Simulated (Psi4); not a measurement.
# C2H4I2 (1,2-diiodoethane): SVWN5/def2-SVP (core potential)

Aim: the energy change on altering one bond length of C2H4I2 (1,2-diiodoethane) at SVWN5/def2-SVP (core potential), from 2 runs. 

The calculation is run with Psi4 1.11.

3 further runs of the same task are left out: 3 that didn't finish. Runs told in other sessions of the task aren't counted.

### 1 Starting point

The species is C2H4I2 (8 atoms), meant as a singlet with charge 0. As SMILES, `ICCI`. The shape is that of a PBE0-D4/def2-TZVP optimisation. This is one conformer, not always the lowest.

Bond lengths: I1–C2 2.154 Å, C2–C3 1.495 Å, C3–I4 2.154 Å, C2–H5 1.087 Å, C2–H6 1.087 Å, C3–H7 1.087 Å, C3–H8 1.087 Å. Some angles: I1–C2–C3 109.3°, C2–C3–I4 109.3°, I1–C2–H5 105.6°, I1–C2–H6 105.6°, C3–C2–H5 112.9°, C3–C2–H6 112.9°, C2–C3–H7 112.9°, C2–C3–H8 112.9°, I4–C3–H7 105.6°, I4–C3–H8 105.6°.

### 2 The energy at SVWN5/def2-SVP (core potential)

Contents of calc.inp:

```
memory 2200 MB

molecule mol {
  0 1
  I     -2.71330656     3.24212752    -2.12042389
  C      0.46303959     1.04868462    -0.82613157
  C     -0.46303959    -1.04877910     0.82599929
  I      2.71338215    -3.24152281     2.12123647
  H      1.39760365     0.37263509    -2.52516543
  H      1.67932402     2.37049135     0.16914939
  H     -1.39807608    -0.37271068     2.52474969
  H     -1.67890828    -2.37088819    -0.16943284
  units au
  symmetry c1
  no_reorient
  no_com
}

set {
  basis                def2-SVP
  puream               true
  e_convergence        1e-09
  d_convergence        1e-08
  scf_type             pk
  dft_radial_points    99
  dft_spherical_points 590
}

e_tot, wfn = energy('scf', dft_functional={"name": "SVWN5", "x_functionals": {"LDA_X": {}}, "c_functionals": {"LDA_C_VWN": {}}}, return_wfn=True)
oeprop(wfn, 'DIPOLE', 'MAYER_INDICES', 'MULLIKEN_CHARGES')
```

Launch:

```bash
$ psi4 -i calc.inp -o calc.out -n 1
```

calc.out:

```text
[...]
    !!!  WARNING: ECP capability is in beta. Please check occupations closely.  !!!
[...]
  Running in c1 symmetry.
[...]
  Nuclear repulsion =  260.779775368910578
[...]
  Multiplicity = 1
[...]
  Nalpha       = 33
  Nbeta        = 33
[...]
    Number of basis functions: 100
[...]
   @RKS iter   1:  -671.94168739811175   -4.96999e+00   8.69380e-03 DIIS/ADIIS
[...]
   @RKS iter  12:  -672.39902539958337   -1.36424e-12   5.27292e-10 DIIS
[...]
    Orbital Energies [Eh]
    ---------------------
    Doubly Occupied:
       1A     -9.850432     2A     -9.850218     3A     -6.588582
       4A     -6.588582     5A     -4.663628     6A     -4.663627
       7A     -4.648311     8A     -4.648311     9A     -4.647696
      10A     -4.647696    11A     -1.811264    12A     -1.811249
      13A     -1.806714    14A     -1.806708    15A     -1.806187
      16A     -1.806178    17A     -1.793647    18A     -1.793645
      19A     -1.793645    20A     -1.793642    21A     -0.748401
      22A     -0.671312    23A     -0.613260    24A     -0.556692
      25A     -0.453097    26A     -0.398055    27A     -0.387543
      28A     -0.357429    29A     -0.308773    30A     -0.239881
      31A     -0.238568    32A     -0.238005    33A     -0.233154
[...]
  @RKS Final Energy:  -672.39902539958337
   => Energetics <=
    Nuclear Repulsion Energy =            260.7797753689105775
    One-Electron Energy =               -1660.0908605154877478
    Two-Electron Energy =                 782.0687564676898091
    DFT Exchange-Correlation Energy =     -55.1566967206959973
    Empirical Dispersion Energy =           0.0000000000000000
    VV10 Nonlocal Energy =                  0.0000000000000000
    Total Energy =                       -672.3990253995833655
[...]
 Multipole Moments:
 ------------------------------------------------------------------------------------
     Multipole            Electronic (a.u.)      Nuclear  (a.u.)        Total (a.u.)
 ------------------------------------------------------------------------------------
 L = 1.  Multiply by 2.5417464519 to convert [e a0] to [Debye]
 Dipole X            :         -0.0018387            0.0018331           -0.0000056
 Dipole Y            :         -0.0141738            0.0140784           -0.0000954
 Dipole Z            :         -0.0189417            0.0188216           -0.0001201
 Magnitude           :                                                    0.0001535
[...]
  Mulliken Charges: (a.u.)
   Center  Symbol    Alpha    Beta     Spin     Total
       1     I    12.51290 12.51290  0.00000 -0.02581
       2     C     3.12328  3.12328  0.00000 -0.24657
       3     C     3.12328  3.12328  0.00000 -0.24657
       4     I    12.51290 12.51290  0.00000 -0.02580
       5     H     0.43191  0.43191  0.00000  0.13619
       6     H     0.43191  0.43191  0.00000  0.13619
       7     H     0.43191  0.43191  0.00000  0.13619
       8     H     0.43191  0.43191  0.00000  0.13619
   Total alpha = 33.00000, Total beta = 33.00000, Total charge = -0.00000
[...]
```

Run time: 14 s. Hardware: 1 thread of Intel Xeon Platinum 8375C at 2.90GHz (Ice Lake), shared host; peak memory 0.69 GiB.

### 3 The distorted shape: energy and gradient at SVWN5/def2-SVP (core potential)

Contents of input.inp:

```
memory 2.2 GB

molecule molecule1 {
  0 1
  I     -1.043758     2.603635    -1.821520
  C      0.637092     1.442915    -1.136610
  C     -0.245030    -0.554990     0.437100
  I      1.435860    -1.715340     1.122510
  H      1.131642     1.085165    -2.035700
  H      1.280722     2.142385    -0.609930
  H     -0.739830    -0.197230     1.336040
  H     -0.888440    -1.254620    -0.089660
  symmetry c1
}

set {
  basis                def2-SVP
  puream               true
  e_convergence        1e-09
  d_convergence        1e-08
  scf_type             pk
  dft_radial_points    99
  dft_spherical_points 590
}

E, wfn = gradient('scf', dft_functional={"name": "SVWN5", "x_functionals": {"LDA_X": {}}, "c_functionals": {"LDA_C_VWN": {}}}, return_wfn=True)
oeprop(wfn, 'WIBERG_LOWDIN_INDICES', 'DIPOLE', 'LOWDIN_CHARGES')
```

Launch:

```bash
$ psi4 -n 1 input.inp input.out
```

input.out, cut to the lines that bear on the results:

```text
[...]
    !!!  WARNING: ECP capability is in beta. Please check occupations closely.  !!!
[...]
  Running in c1 symmetry.
[...]
  Nuclear repulsion =  227.077701874129303
[...]
  Multiplicity = 1
[...]
  Nalpha       = 33
  Nbeta        = 33
[...]
    Number of basis functions: 100
[...]
   @RKS iter   1:  -671.85514591701474   -5.45639e+00   7.84964e-03 ADIIS/DIIS
[...]
   @RKS iter  13:  -672.24339221800051   -1.25056e-12   2.59190e-09 DIIS
[...]
  @RKS Final Energy:  -672.24339221800051
   => Energetics <=
    Nuclear Repulsion Energy =            227.0777018741293034
    One-Electron Energy =               -1592.8589028887122367
    Two-Electron Energy =                 748.4723880931153417
    DFT Exchange-Correlation Energy =     -54.9345792965330233
    Empirical Dispersion Energy =           0.0000000000000000
    VV10 Nonlocal Energy =                  0.0000000000000000
    Total Energy =                       -672.2433922180005084
[...]
  -Total Gradient:
     Atom            X                  Y                   Z
    ------   -----------------  -----------------  -----------------
       1       -0.012068114774     0.011489566550    -0.007257158958
       2        0.040707921475     0.005021068501    -0.007973110199
       3       -0.040704856855    -0.005020612297     0.007974179637
       4        0.012067233040    -0.011485337437     0.007261232455
       5       -0.002554820901     0.018803479973     0.007900058558
       6       -0.005449758096    -0.001700564728    -0.019751407645
       7        0.002562546433    -0.018806469102    -0.007901062829
       8        0.005439847856     0.001698858235     0.019747255321
[...]
 Multipole Moments:
 ------------------------------------------------------------------------------------
     Multipole            Electronic (a.u.)      Nuclear  (a.u.)        Total (a.u.)
 ------------------------------------------------------------------------------------
 L = 1.  Multiply by 2.5417464519 to convert [e a0] to [Debye]
 Dipole X            :          0.0003998           -0.0003999           -0.0000001
 Dipole Y            :          0.0034421           -0.0035153           -0.0000732
 Dipole Z            :          0.0047229           -0.0047898           -0.0000669
 Magnitude           :                                                    0.0000992
[...]
```

It took 19 s on 1 thread of Intel Xeon Platinum 8375C at 2.90GHz (Ice Lake), shared host; peak memory 0.66 GiB.

### 4 What came out

Level: SVWN5/def2-SVP (core potential).

| quantity | value |
| --- | --- |
| first shape: total energy | -672.39903 Eh |
| first shape: dipole moment | 0.00 D |
| first shape: HOMO energy | -6.34 eV |
| first shape: LUMO energy | -2.45 eV |
| first shape: HOMO–LUMO gap | 3.89 eV |
| distorted shape: total energy | -672.24339 Eh |
| distorted shape: dipole moment | 0.00 D |
| distorted shape: HOMO energy | -5.71 eV |
| distorted shape: LUMO energy | -3.96 eV |
| distorted shape: HOMO–LUMO gap | 1.75 eV |
| distorted shape: largest force on an atom | 2.149 eV/Å |
| energy change with the C2–C3 bond stretched from 1.495 to 2.692 Å | 4.235 eV |

In words: One bond (distorted shape) is far stretched, which a spin-restricted single reference describes badly; a broken-symmetry solution may lie lower. With the C2–C3 bond stretched from 1.495 to 2.692 Å the energy rises by 4.23 eV (409 kJ/mol). The first shape isn't relaxed at this level, so the change isn't measured from a minimum. A restricted reference can't describe the breaking bond well at this length. Mulliken charges (first shape) run from -0.25 on C2 to +0.14 on H5.
